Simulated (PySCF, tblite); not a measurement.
**C₄H₅BrN₂: geometry, infrared bands and NMR shifts**

Wanted: the infrared bands and NMR shifts of C₄H₅BrN₂ (`Cn1cnc(Br)c1`), by calculation.

Programs: tblite 0.8.0 and PySCF 2.14.0, with density-fitted response routines of our own. Each step states its level of theory. These are calculated values for one molecule in the gas phase, unless marked as measured. Atoms count from 0, in the outputs and in this text.

### Step 1. The molecule as given

12 atoms, charge 0, multiplicity 1; geometry from: force field or distance geometry start.

Bonds of the start (Å): C0–N1 1.46, N1–C2 1.36, C2–N3 1.32, N3–C4 1.36, C4–Br5 1.90, C4–C6 1.38, C6–N1 1.35, C0–H7 1.13, C0–H8 1.12, C0–H9 1.10, C2–H10 1.08, C6–H11 1.08.

### Step 2. Optimising the geometry with GFN2-xTB

What the job is given:

```
{"job": {"kind": "relax", "xc": "GFN2-xTB", "basis": "xTB"}, "charge": 0, "multiplicity": 1}
C     -1.698800    -0.304200     0.127300
N     -0.294400     0.058200    -0.027100
C      0.200200     1.238500    -0.481200
N      1.518300     1.156300    -0.462900
C      1.887700    -0.058800     0.023000
Br     3.669600    -0.682600     0.248800
C      0.733200    -0.756800     0.292200
H     -2.282300     0.621700    -0.172600
H     -2.005700    -1.094900    -0.606800
H     -1.989500    -0.514500     1.163600
H     -0.360400     2.093600    -0.817300
H      0.623400    -1.757100     0.686900
```

On the command line:

```
OMP_NUM_THREADS=1 python probes_run.py task.json out
```

One launch serves the whole session: the jobs run in the order shown.

The log of the run:

```text
step      E/eV     max force
  0    -572.57354    1.939
  1    -572.71480    0.907
  2    -572.76185    0.665
  3    -572.79122    0.451
  4    -572.80093    0.202
  5    -572.80385    0.143
  6    -572.80535    0.106
  7    -572.80650    0.104
  8    -572.80737    0.074
  9    -572.80787    0.068
 10    -572.80820    0.059
 11    -572.80847    0.055
 12    -572.80872    0.042
 13    -572.80888    0.025
 14    -572.80895    0.018
 15    -572.80897    0.016
 16    -572.80899    0.013
 17    -572.80901    0.012
 18    -572.80903    0.008
```

Relaxation path:

```csv
step,energy from step 0 (eV),largest force (eV/Å)
0,0.0000,1.9388
1,-0.1413,0.9073
2,-0.1883,0.6654
3,-0.2177,0.4507
4,-0.2274,0.2019
5,-0.2303,0.1428
6,-0.2318,0.1058
7,-0.2330,0.1041
8,-0.2338,0.0745
9,-0.2343,0.0675
10,-0.2347,0.0591
11,-0.2349,0.0554
12,-0.2352,0.0422
13,-0.2353,0.0252
14,-0.2354,0.0180
15,-0.2354,0.0164
16,-0.2355,0.0130
17,-0.2355,0.0122
18,-0.2355,0.0080
```

Close pairs (by a distance rule), those that changed most:

```csv
bond,before (Å),after (Å),change (Å)
C0–H7,1.135,1.088,-0.046
C0–H8,1.122,1.092,-0.030
C4–Br5,1.901,1.872,-0.030
C0–N1,1.459,1.435,-0.023
N1–C6,1.350,1.366,+0.017
C2–N3,1.321,1.305,-0.016
C6–H11,1.081,1.070,-0.011
N3–C4,1.360,1.352,-0.008
```

The next job starts from the end point, and lists it.

### Step 3. Infrared spectrum with GFN2-xTB

What the job is given:

```
{"job": {"kind": "ir", "xc": "GFN2-xTB", "basis": "xTB"}, "charge": 0, "multiplicity": 1}
C     -1.709750    -0.254294     0.100241
N     -0.313160     0.055206    -0.019205
C      0.239417     1.203209    -0.471026
N      1.543917     1.165217    -0.461956
C      1.855962    -0.060105     0.016025
Br     3.629354    -0.620506     0.227201
C      0.724055    -0.774975     0.300538
H     -2.294541     0.621021    -0.176492
H     -1.974384    -1.083167    -0.559755
H     -1.949722    -0.534254     1.127633
H     -0.337967     2.044588    -0.797431
H      0.588016    -1.762626     0.688201
```

The log of the run:

```text
mode    cm-1     km/mol
  1      61.2      0.06
  2     145.6      0.01
  3     188.5      0.97
  4     277.7      0.29
  5     325.5      5.84
  6     367.3      0.10
  7     585.7      0.92
  8     639.5     13.32
  9     702.2      0.48
 10     743.0      6.52
 11     794.3      5.41
 12     937.3     21.64
 13    1027.4     13.80
 14    1054.3      2.07
 15    1084.1      3.48
 16    1104.1      0.07
 17    1154.1      6.66
 18    1292.7     46.35
 19    1376.5      4.45
 20    1404.7      1.33
 21    1417.1      3.04
 22    1457.4     10.53
 23    1471.0      7.49
 24    1481.8     57.17
 25    1506.9     85.22
 26    2983.9     12.99
 27    2999.5     17.98
 28    3039.0      8.93
 29    3175.9      8.04
 30    3193.6      8.31
```

The strongest bands and the atoms that carry them (share of the mass-weighted mode):

```csv
cm⁻¹,km/mol,atoms
640,13.3,"N3 37 %, C4 33 %, C2 19 %"
937,21.6,"N3 35 %, C4 28 %, C6 23 %"
1027,13.8,"C2 35 %, C6 31 %"
1293,46.4,"C4 44 %, N3 39 %"
1482,57.2,"N1 29 %, C2 20 %, C6 14 %, H8 11 %"
1507,85.2,"C4 27 %, C2 26 %, N3 23 %, C6 19 %"
2984,13.0,"H8 67 %, H9 24 %"
3000,18.0,"H9 69 %, H8 26 %"
```

### Step 4. NMR shieldings: PBE0/pcSseg-1

Same as in step 3 but for these lines:

```diff
@@ -1,2 +1,2 @@
-{"job": {"kind": "ir", "xc": "GFN2-xTB", "basis": "xTB"}, "charge": 0, "multiplicity": 1}
+{"job": {"kind": "nmr", "xc": "PBE0", "basis": "pcSseg-1"}, "charge": 0, "multiplicity": 1}
 C     -1.709750    -0.254294     0.100241
```

With the program's defaults for keys left out, this is: GIAO PBE0/pcSseg-1 NMR shielding, non-relativistic, gas phase.

The log of the run:

```text
coarse grid: 50656 points
cycle   1  E = -2838.1270757377  dE =  1.747e-01  |g| = 7.753e-01  |ddm| = 3.471e+00
cycle   2  E = -2838.0842054288  dE =  4.287e-02  |g| = 7.055e-01  |ddm| = 1.041e+00
cycle   3  E = -2838.1491994231  dE = -6.499e-02  |g| = 3.340e-01  |ddm| = 8.480e-01
cycle   4  E = -2838.1716330257  dE = -2.243e-02  |g| = 7.070e-02  |ddm| = 2.862e-01
cycle   5  E = -2838.1725201785  dE = -8.872e-04  |g| = 2.514e-02  |ddm| = 7.495e-02
cycle   6  E = -2838.1726666761  dE = -1.465e-04  |g| = 4.434e-03  |ddm| = 2.145e-02
cycle   7  E = -2838.1726697481  dE = -3.072e-06  |g| = 1.183e-03  |ddm| = 5.224e-03
final grid: 106752 points
cycle   8  E = -2838.1726853124  dE =  2.890e-07  |g| = 1.715e-03  |ddm| = 3.496e-03
cycle   9  E = -2838.1726844021  dE =  9.103e-07  |g| = 2.654e-03  |ddm| = 4.569e-03
cycle  10  E = -2838.1726859878  dE = -1.586e-06  |g| = 3.253e-04  |ddm| = 2.756e-03
cycle  11  E = -2838.1726860107  dE = -2.292e-08  |g| = 4.469e-05  |ddm| = 3.085e-04
cycle  12  E = -2838.1726860111  dE = -4.329e-10  |g| = 1.819e-05  |ddm| = 5.546e-05
converged SCF energy = -2838.1726860111

GIAO shielding tensors (ppm)
atom      isotropic    diamagn.    paramagn.     s11        s22        s33       span
  0 C      152.899     244.061     -91.162    132.729    137.103    188.865     56.137
  1 N       79.528     331.108    -251.580    -29.967     95.607    172.944    202.910
  2 C       47.925     251.942    -204.017    -19.473     59.390    103.858    123.331
  3 N      -42.030     331.309    -373.338   -235.606    -99.087    208.603    444.209
  4 C       45.335     256.352    -211.017    -21.518     74.140     83.383    104.901
  5 Br    2168.345    3120.878    -952.533   1667.394   1880.389   2957.253   1289.858
  6 C       63.023     251.885    -188.862    -15.010     76.901    127.178    142.188
  7 H       28.095      28.724      -0.629     23.417     27.220     33.648     10.231
  8 H       27.946      28.341      -0.395     23.199     25.917     34.722     11.523
  9 H       27.937      28.406      -0.469     23.042     26.197     34.573     11.531
 10 H       24.697      30.715      -6.018     20.914     25.779     27.398      6.485
 11 H       24.806      31.750      -6.945     21.151     24.620     28.645      7.494
```

Wall time 21 s (1 thread of Arm Neoverse V1, shared host); peak memory 0.77 GiB.

The references, computed at this level on geometries of the same kind, shield at (ppm): ¹H TMS 31.72, ¹³C TMS 186.9, ¹⁵N NH3 267.7, ⁷⁹Br HBr 2622. Their shielding less the atom's gives the shift. The references are single molecules in the gas phase, so shifts against H2O, NH3, PH3, H3PO4 or CFCl3 are not on the usual liquid scales and can be off by tens of ppm. Atoms listed in one row are averaged.

```csv
atoms,environment,σ (ppm),δ (ppm),δ scaled to CDCl3
C4,aromatic carbon bearing bromine,45.3,141.6,121.4
C2,aromatic CH between two ring heteroatoms,47.9,139.0,133.7
C6,aromatic CH next to a ring nitrogen,63.0,123.9,119.0
C0,methyl carbon bonded to N,152.9,34.0,31.3
H10,hydrogen on an aromatic CH between two ring heteroatoms,24.70,7.02,6.72
H11,hydrogen on an aromatic CH next to a ring nitrogen,24.81,6.91,6.62
"H7, H8, H9",hydrogen on a methyl carbon bonded to N,27.99,3.72,3.62
N3,pyridine-type nitrogen of an azole,-42.0,309.8,–
N1,pyrrole-type ring nitrogen,79.5,188.2,–
Br5,bromine bonded to C,2168,454,–
```

The scaled column applies a straight-line fit of computed shieldings to shifts measured in CDCl3, with any fitted terms for Cl, Br or S neighbours (root-mean-square error 0.16 ppm for H, 1.9 ppm for C).

The run also stored atomic charges by several schemes (e):

```csv
atoms,Mulliken,IAO,Hirshfeld,ESP fit
C0,-0.04,-0.31,-0.04,-0.60
N1,-0.60,-0.07,0.00,0.32
C2,0.32,0.03,0.04,0.12
N3,-0.39,-0.32,-0.21,-0.48
C4,0.03,-0.02,0.00,0.18
Br5,-0.10,0.03,-0.03,-0.06
C6,0.19,-0.16,-0.05,-0.43
```

Mayer bond orders: C0–N1 0.91, N1–C2 1.18, C2–N3 1.59, N3–C4 1.35, C4–Br5 1.03, C4–C6 1.44, C6–N1 1.12.

Ring of atoms N1, C2, N3, C4, C6: NICS(0) -13.0, NICS(1) -10.5, NICS(1)zz -27.6 ppm (means of both faces).

### Step 5. What came out

| quantity | value |
| --- | --- |
| strongest single infrared mode (GFN2-xTB) | 1507 cm⁻¹, 85 km/mol |
| zero-point energy (GFN2-xTB) | 54.3 kcal/mol |
| ¹³C shifts against TMS (PBE0/pcSseg-1) | 141.6, 139.0, 123.9, 34.0 ppm |
| ¹H shifts against TMS (PBE0/pcSseg-1, means over atoms taken as alike) | 7.02, 6.91, 3.72 ppm |
| ¹⁵N shifts against NH3 (PBE0/pcSseg-1) | 309.8, 188.2 ppm |
| ⁷⁹Br shifts against HBr (PBE0/pcSseg-1) | 454 ppm |

Over 18 steps the energy fell by 0.235 eV; of the close pairs, C0–H7 changed most, 1.135 to 1.088 Å. No mode is imaginary among the 30: a minimum at this level. The strongest single mode, at 1507 cm⁻¹, is spread over several atoms, C4, C2, N3, C6 among them. Unscaled tight-binding wavenumbers are off by several per cent, some by more. Its intensities can rank the bands wrongly. C4 stands next to heavy halogen, whose spin-orbit shielding this run leaves out, so the computed shift lies too far downfield, most of all for carbon beside Br or I. At PBE0/pcSseg-1: Shielding is most anisotropic at Br5 (span 1290 ppm, paramagnetic term -953 ppm). NICS(1)zz of -28 ppm above the planar ring from N1 marks a diatropic (aromatic) ring current. Spin-orbit coupling is left out, which matters for shieldings and couplings at and beside the heavy atoms.
